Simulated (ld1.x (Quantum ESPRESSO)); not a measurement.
# Tc: generating and testing an ultrasoft potential

Do these settings give a usable potential? It is generated, then checked for transferability, scattering, ghosts and hardness.

Method: ld1.x (Quantum ESPRESSO) 7.5, LDA (PW92), scalar-relativistic.

### Step 1. The design

The settings as typed:

- element: technetium (Tc, Z = 43)
- type: ultrasoft
- frozen core: [Ar] 3d10
- valence charge: 15
- reference configuration: 4s2 4p6 4d5 5s0 5p0 (charge +2)
- partial waves: 4s (bound): rcut 1.70, rcutus 1.80 bohr; 5s (bound, empty): rcut 1.70, rcutus 1.80 bohr; 4p (bound): rcut 1.75, rcutus 2.25 bohr; 5p (bound, empty): rcut 1.75, rcutus 2.25 bohr; 4d (bound): rcut 1.70, rcutus 2.20 bohr; 4d channel at 0.35 Ry: rcut 1.70, rcutus 2.20 bohr
- local potential: all-electron potential smoothed inside 1.60 bohr (lloc = -1)
- core correction: not asked for
- augmentation charge: PSQ, inside the norm-conserving radii

The outer shells as boxes (Hund's rule for the drawing; the calculation is spin-unpolarised):

```
[Ar] core
3d [↑↓][↑↓][↑↓][↑↓][↑↓]
4s [↑↓]
4p [↑↓][↑↓][↑↓]
4d [↑ ][↑ ][↑ ][↑ ][↑ ]
5s [  ]
5p [  ][  ][  ]
```

The nodes and maxima of the atom's own shells, from an earlier all-electron run, set the scale for the radii.

All-electron outer shells of the reference configuration (LDA (PW92), scalar-relativistic, ld1.x):

```csv
shell,level (eV),outermost node (bohr),outermost maximum (bohr)
3d,-266.48,–,0.31
4s,-89.73,0.50,0.95
4p,-61.74,0.51,1.03
4d,-22.74,0.50,1.27
5s,-18.72,1.27,2.49
5p,-13.24,1.43,2.97
4f,-4.10,–,5.55
```

### Step 2. Generating the potential

Contents of Tc.in:

```
 &input
   title='Tc', zed=43., rel=1, dft='PW', iswitch=3,
   config='[Kr] 4d5 5s0 5p0',
   nld=3, rlderiv=2.45, eminld=-9.0, emaxld=5.0, deld=0.04
 /
 &inputp
   pseudotype=3, tm=.true., lloc=-1, rcloc=1.60,
   nlcc=.false.,
   which_augfun='PSQ', rmatch_augfun_nc=.true.,
   file_pseudopw='Tc.UPF', file_wfcaegen='ae.wfc', file_wfcncgen='nc.wfc', file_beta='beta', file_chi='chi', file_wfcusgen='us.wfc'
 /
6
4S  1  0   2.00   0.00  1.70  1.80  0.0
5S  2  0   0.00   0.00  1.70  1.80  0.0
4P  2  1   6.00   0.00  1.75  2.25  0.0
5P  3  1   0.00   0.00  1.75  2.25  0.0
4D  3  2   5.00   0.00  1.70  2.20  0.0
4D  3  2   0.00   0.35  1.70  2.20  0.0
 &test
   configts(1)='4s2 4p6 4d5 5s0 5p0'
 /
```

Command:

```bash
$ ld1.x < Tc.in > Tc.out
```

The output, Tc.out (without the banner and most projector matrices):

```text
     Program LD1 v.7.5
     --------------------------- All-electron run ----------------------------

     Tc
     scalar relativistic calculation

     atomic number is 43.00
     dft =PW   lsd =0 sic =0 latt =0  beta=0.20 tr2=1.0E-14
     Exchange-correlation= PW
                           (   1   4   0   0   0   0   0)
     mesh =1231 r(mesh) = 100.86670 a.u. xmin = -7.00 dx = 0.01250
     1 Ry =  13.60569312 eV, c = 137.03599908

     n l     nl                  e(Ry)          e(Ha)          e(eV)
     1 0     1S 1( 2.00)     -1532.9542      -766.4771    -20856.9044
     2 0     2S 1( 2.00)      -219.7871      -109.8936     -2990.3559
     2 1     2P 1( 6.00)      -196.9769       -98.4885     -2680.0078
     3 0     3S 1( 2.00)       -39.2319       -19.6160      -533.7778
     3 1     3P 1( 6.00)       -31.7443       -15.8722      -431.9035
     4 0     4S 1( 2.00)        -6.5947        -3.2974       -89.7261
     4 1     4P 1( 6.00)        -4.5376        -2.2688       -61.7369
     3 2     3D 1(10.00)       -19.5859        -9.7930      -266.4799
     4 2     4D 1( 5.00)        -1.6712        -0.8356       -22.7372
     5 0     5S 1( 0.00)        -1.3760        -0.6880       -18.7215
     5 1     5P 1( 0.00)        -0.9728        -0.4864       -13.2355

     final scf error:  1.6E-15 reached in  22 iterations

     Etot =   -8560.780845 Ry,   -4280.390422 Ha, -116475.357067 eV

     Ekin =    8837.225838 Ry,    4418.612919 Ha,  120236.582811 eV
     Encl =  -20591.441224 Ry,  -10295.720612 Ha, -280160.830252 eV
     Eh   =    3440.283519 Ry,    1720.141760 Ha,   46807.441822 eV
     Exc  =    -246.848978 Ry,    -123.424489 Ha,   -3358.551449 eV

     normalization and overlap integrals

     s(1S/1S) =  1.000000  <r> =   0.0343  <r2> =    0.0016  r(max) =   0.0224
     s(2S/2S) =  1.000000  <r> =   0.1498  <r2> =    0.0264  r(max) =   0.1257
     s(2P/2P) =  1.000000  <r> =   0.1304  <r2> =    0.0208  r(max) =   0.1004
     s(3S/3S) =  1.000000  <r> =   0.4162  <r2> =    0.1984  r(max) =   0.3730
     s(3P/3P) =  1.000000  <r> =   0.4169  <r2> =    0.2022  r(max) =   0.3638
     s(4S/4S) =  1.000000  <r> =   1.0565  <r2> =    1.2657  r(max) =   0.9525
     s(4P/4P) =  1.000000  <r> =   1.1701  <r2> =    1.5692  r(max) =   1.0266
     s(3D/3D) =  1.000000  <r> =   0.3993  <r2> =    0.1914  r(max) =   0.3092
     s(4D/4D) =  1.000000  <r> =   1.6207  <r2> =    3.1353  r(max) =   1.2697
     s(5S/5S) =  1.000000  <r> =   2.8004  <r2> =    8.8035  r(max) =   2.4938
     s(5P/5P) =  1.000000  <r> =   3.3473  <r2> =   12.6171  r(max) =   2.9707

     ------------------------ End of All-electron run ------------------------

     --------------------- Generating US pseudopotential ---------------------

      Generating local potential from pseudized AE potential:
      Matching radius rcloc =   1.6000

      Local pseudo, rcloc= 1.590 Estimated cut-off energy=     9.43 Ry
      Wfc-us  4S rcutus= 1.802  Estimated cut-off energy=    17.17 Ry
      Wfc-us  5S rcutus= 1.802  Estimated cut-off energy=    35.15 Ry
      Wfc-us  4P rcutus= 2.256  Estimated cut-off energy=    17.34 Ry
      Wfc-us  5P rcutus= 2.256  Estimated cut-off energy=    13.39 Ry
      Wfc-us  4D rcutus= 2.201  Estimated cut-off energy=    24.26 Ry
      Wfc-us  4D rcutus= 2.201  Estimated cut-off energy=    43.28 Ry

     Q pseudized with Bessel functions
     Expected ecutrho=     144.8836 due to l1=  2   l2=  2

     ------------------- End of pseudopotential generation -------------------

     [... the all-electron block is printed once more ...]


     Computing logarithmic derivative in   2.44751
     Computing logarithmic derivative in   2.44751
     Computing the partial wave expansion
     R is outside the sphere for l=    0 j= 0.00
     R is outside the sphere for l=    0 j= 0.00
     R is outside the sphere for l=    1 j= 0.00
     R is outside the sphere for l=    1 j= 0.00
     R is outside the sphere for l=    2 j= 0.00
     R is outside the sphere for l=    2 j= 0.00

     ---------------------- Testing the pseudopotential ----------------------

     Tc
     scalar relativistic calculation

     atomic number is 43.00   valence charge is 15.00
     dft =PW   lsd =0 sic =0 latt =0  beta=0.20 tr2=1.0E-14
     mesh =1231 r(mesh) = 100.86670 xmin = -7.00 dx = 0.01250

     n l     nl             e AE (Ry)        e PS (Ry)    De AE-PS (Ry)
     1 0     4S   1( 2.00)       -6.59475       -6.59474       -0.00000
     2 1     4P   1( 6.00)       -4.53758       -4.53758       -0.00000
     3 2     4D   1( 5.00)       -1.67115       -1.67115        0.00000
     2 0     5S   1( 0.00)       -1.37600       -1.37600       -0.00000
     3 1     5P   1( 0.00)       -0.97279       -0.97279       -0.00000

     eps = 6.2E-15  iter =  4

     Etot =   -8560.780845 Ry,   -4280.390422 Ha, -116475.357067 eV
     Etotps =  -160.609715 Ry,     -80.304857 Ha,   -2185.206493 eV

     Ekin =      29.826432 Ry,      14.913216 Ha,     405.809278 eV
     Encl =    -321.345942 Ry,    -160.672971 Ha,   -4372.134276 eV
     Ehrt =     116.846191 Ry,      58.423095 Ha,    1589.773413 eV
     Ecxc =     -16.042890 Ry,      -8.021445 Ha,    -218.274641 eV
     Epseu=      30.106495 Ry,      15.053248 Ha,     409.619733 eV

     ---------------------- End of pseudopotential test ----------------------
```

It took 1.5 s on 1 thread of Neoverse-V1, shared host. (Generation and the later configuration tests together.)

Partial waves on a coarse radial grid (AE all-electron, PS pseudo):

```csv
r (bohr),4d AE,4d PS,5s AE,5s PS
0.113,-0.1906,0.0013,0.1395,0.2457
0.225,-0.3935,0.0102,-0.1347,0.4635
0.338,-0.3345,0.0332,-0.2131,0.6354
0.450,-0.1204,0.0742,-0.0587,0.7430
0.563,0.1352,0.1351,0.1451,0.7817
0.675,0.3657,0.2132,0.2904,0.7528
0.788,0.5503,0.3053,0.3510,0.6659
0.900,0.6814,0.4030,0.3343,0.5374
1.013,0.7667,0.5001,0.2616,0.3825
1.125,0.8130,0.5869,0.1558,0.2204
1.238,0.8302,0.6583,0.0330,0.0615
1.350,0.8257,0.7080,-0.0916,-0.0828
1.463,0.8058,0.7349,-0.2117,-0.2111
1.575,0.7756,0.7390,-0.3201,-0.3210
1.688,0.7384,0.7236,-0.4157,-0.4159
1.800,0.6974,0.6935,-0.4957,-0.4957
1.913,0.6539,0.6539,-0.5614,-0.5614
2.025,0.6101,0.6104,-0.6123,-0.6123
2.138,0.5661,0.5662,-0.6503,-0.6503
2.250,0.5236,0.5236,-0.6760,-0.6760
2.363,0.4823,0.4823,-0.6913,-0.6913
2.475,0.4431,0.4431,-0.6971,-0.6971
2.588,0.4057,0.4057,-0.6951,-0.6951
2.700,0.3709,0.3709,-0.6862,-0.6862
2.813,0.3379,0.3379,-0.6718,-0.6718
2.925,0.3075,0.3075,-0.6531,-0.6531
```

### Step 3. Configuration tests

Contents of Tc.test.in:

```
 &input
   title='Tc', zed=43., rel=1, dft='PW', iswitch=2,
   config='[Kr] 4d5 5s0 5p0'
 /
 &test
   file_pseudo='Tc.UPF', nconf=10,
   configts(1)='4s2 4p6 4d5 5s0 5p0',
   configts(2)='4s2 4p6 4d5 5s2 5p0',
   configts(3)='4s2 4p6 4d5 5s1 5p0',
   configts(4)='4s2 4p6 4d4 5s0 5p0',
   configts(5)='4s2 4p6 4d5 5s0 5p1',
   configts(6)='4s2 4p6 4d3 5s0 5p0',
   configts(7)='4s2 4p6 4d6 5s1 5p0',
   configts(8)='4s2 4p6 4d4 5s2 5p0',
   configts(9)='4s2 4p6 4d5 5s0 5p0', lsdts(9)=1,
   configts(10)='4s2 4p6 4d5 5s2 5p0', lsdts(10)=1
 /
```

Command:

```bash
$ ld1.x < Tc.test.in > Tc.test.out
```

Tc.test.out, the pseudopotential blocks, each with the warnings that came before it (excerpt; [...] marks lines left out):

```text
     ---------------------- Testing the pseudopotential ----------------------

     Tc
     scalar relativistic calculation

     atomic number is 43.00   valence charge is 15.00
     dft =PW   lsd =0 sic =0 latt =0  beta=0.20 tr2=1.0E-14
     mesh =1231 r(mesh) = 100.86670 xmin = -7.00 dx = 0.01250

     n l     nl             e AE (Ry)        e PS (Ry)    De AE-PS (Ry)
     1 0     4S   1( 2.00)       -6.59475       -6.59474       -0.00000
     2 1     4P   1( 6.00)       -4.53758       -4.53758       -0.00000
     3 2     4D   1( 5.00)       -1.67115       -1.67115        0.00000
     2 0     5S   1( 0.00)       -1.37600       -1.37600       -0.00000
     3 1     5P   1( 0.00)       -0.97279       -0.97279       -0.00000

     eps = 6.2E-15  iter =  4

     Etot =   -8560.780845 Ry,   -4280.390422 Ha, -116475.357067 eV
     Etotps =  -160.609715 Ry,     -80.304857 Ha,   -2185.206493 eV

     Ekin =      29.826432 Ry,      14.913216 Ha,     405.809278 eV
     Encl =    -321.345942 Ry,    -160.672971 Ha,   -4372.134276 eV
     Ehrt =     116.846191 Ry,      58.423095 Ha,    1589.773413 eV
     Ecxc =     -16.042890 Ry,      -8.021445 Ha,    -218.274641 eV
     Epseu=      30.106495 Ry,      15.053248 Ha,     409.619733 eV

     ---------------------- End of pseudopotential test ----------------------

     BEWARE! Errors in PS-KS equations
     Warning: n=1, l=0 expected 0 nodes, found 1
     Warning: n=2, l=0 expected 1 nodes, found 4
     Warning: n=2, l=1 expected 0 nodes, found 1
     ---------------------- Testing the pseudopotential ----------------------

     Tc
     [...]
     n l     nl             e AE (Ry)        e PS (Ry)    De AE-PS (Ry)
     1 0     4S   1( 2.00)       -5.39415       -4.39237       -1.00178  !
     2 1     4P   1( 6.00)       -3.33689       -0.93295       -2.40394  !
     3 2     4D   1( 5.00)       -0.50065       -0.48891       -0.01174  !
     2 0     5S   1( 2.00)       -0.38654       -0.14109       -0.24545  !
     3 1     5P   1( 0.00)       -0.11179       -0.11179        0.00000

     eps = 6.3E-15  iter = 45

     Etot =   -8562.516803 Ry,   -4281.258401 Ha, -116498.975978 eV
     Etotps =   -17.109172 Ry,      -8.554586 Ha,    -232.782144 eV
     dEtot_ae =      -1.735958 Ry
     dEtot_ps =     143.500543 Ry,   Delta E=    -145.236501 Ry

     [...]
     ---------------------- End of pseudopotential test ----------------------
```

9 tests gave no usable energy difference (4s2 4p6 4d5 5s2 5p0; 4s2 4p6 4d5 5s1 5p0; 4s2 4p6 4d4 5s0 5p0; 4s2 4p6 4d5 5s0 5p1; others); the test run stopped with "negative rho".

### Step 4. Does it scatter like the atom?

Taken from the files of the generation run. The phase is arctan(r·u′/u) with u = r·R, unwrapped, with energies in Ry. A pole is an energy at which the radial function vanishes at the test radius. The pseudo phase is shifted by a multiple of π to meet the all-electron one at the reference energy. Levels narrower than the energy grid can be missing from the poles. Left out: d, where the overlap operator is not positive , so their phases aren't trusted. The last column is the largest difference on the grid between −1 and +1 Ry.

| channel | radius (bohr) | reference (Ry) | poles AE | poles PS | window around the reference with phases within 0.05 rad (Ry) | largest difference near zero (rad) |
| --- | --- | --- | --- | --- | --- | --- |
| s | 2.45 | -1.38 | -6.54, 1.96 | -6.54, 1.96 | the whole range | 0.000 |
| p | 2.45 | -0.97 | -4.42, 3.34 | -4.42, 2.68 | below 2.8 | 0.026 |

Phases (rad) along the scan:

```csv
E (Ry),p AE,p PS,s AE,s PS
-9.00,1.414,1.413,1.408,1.408
-8.52,1.408,1.407,1.400,1.400
-8.04,1.401,1.400,1.390,1.390
-7.56,1.392,1.391,1.376,1.376
-7.08,1.382,1.381,1.346,1.346
-6.60,1.369,1.368,-1.336,-1.336
-6.12,1.353,1.351,-1.740,-1.740
-5.64,1.326,1.325,-1.770,-1.770
-5.16,1.267,1.265,-1.792,-1.792
-4.68,0.429,0.422,-1.816,-1.816
-4.20,-1.689,-1.690,-1.844,-1.844
-3.72,-1.770,-1.772,-1.881,-1.881
-3.24,-1.816,-1.818,-1.932,-1.932
-2.76,-1.861,-1.863,-2.011,-2.011
-2.28,-1.918,-1.919,-2.148,-2.148
-1.80,-2.000,-2.001,-2.433,-2.433
-1.32,-2.138,-2.139,-3.094,-3.094
-0.84,-2.416,-2.416,-3.906,-3.906
-0.36,-3.036,-3.045,-4.299,-4.299
0.12,-3.833,-3.856,-4.476,-4.476
0.60,-4.247,-4.273,-4.574,-4.574
1.08,-4.437,-4.464,-4.637,-4.636
1.56,-4.541,-4.570,-4.682,-4.682
2.04,-4.607,-4.641,-4.718,-4.718
2.52,-4.654,-4.696,-4.750,-4.749
3.00,-4.691,-4.745,-4.779,-4.777
3.48,-4.721,-4.795,-4.808,-4.806
3.96,-4.748,-4.857,-4.840,-4.838
4.44,-4.775,-4.953,-4.878,-4.874
4.92,-4.802,-5.153,-4.926,-4.920
```

### Step 5. Plane-wave convergence, by spherical Bessel functions

A separate test, outside the generator: the pseudo-atom's Hamiltonian at the reference potential is diagonalised in spherical Bessel functions j_l(qr) that vanish at 20 bohr, with q² up to the cutoff.

No cutoffs are read. The overlap operator is not positive in d (lowest eigenvalue -6.670), so the test is not defined there. The ghost test is not conclusive.

### Step 6. Results

```
                                                quantity                        value
                                                 cutoffs               not determined
                                            bound ghosts               not determined
                                     configuration tests  no usable energy difference
largest phase difference near zero energy, channels read                    0.026 rad
         lowest eigenvalue of the overlap (Bessel basis)                   -6.670 (d)
               density cutoff estimated by the generator                       145 Ry
```

In words: The overlap operator is not positive definite in d, so a plane-wave run would break down once the basis is large enough. The test run broke off, so later configurations gave nothing; no test gave an energy difference. No cutoffs are read. Ghosts could not be judged. Near zero energy the phases of the channels with partial waves that could be evaluated agree within 0.026 rad. All of this concerns the isolated atom, not yet a solid.
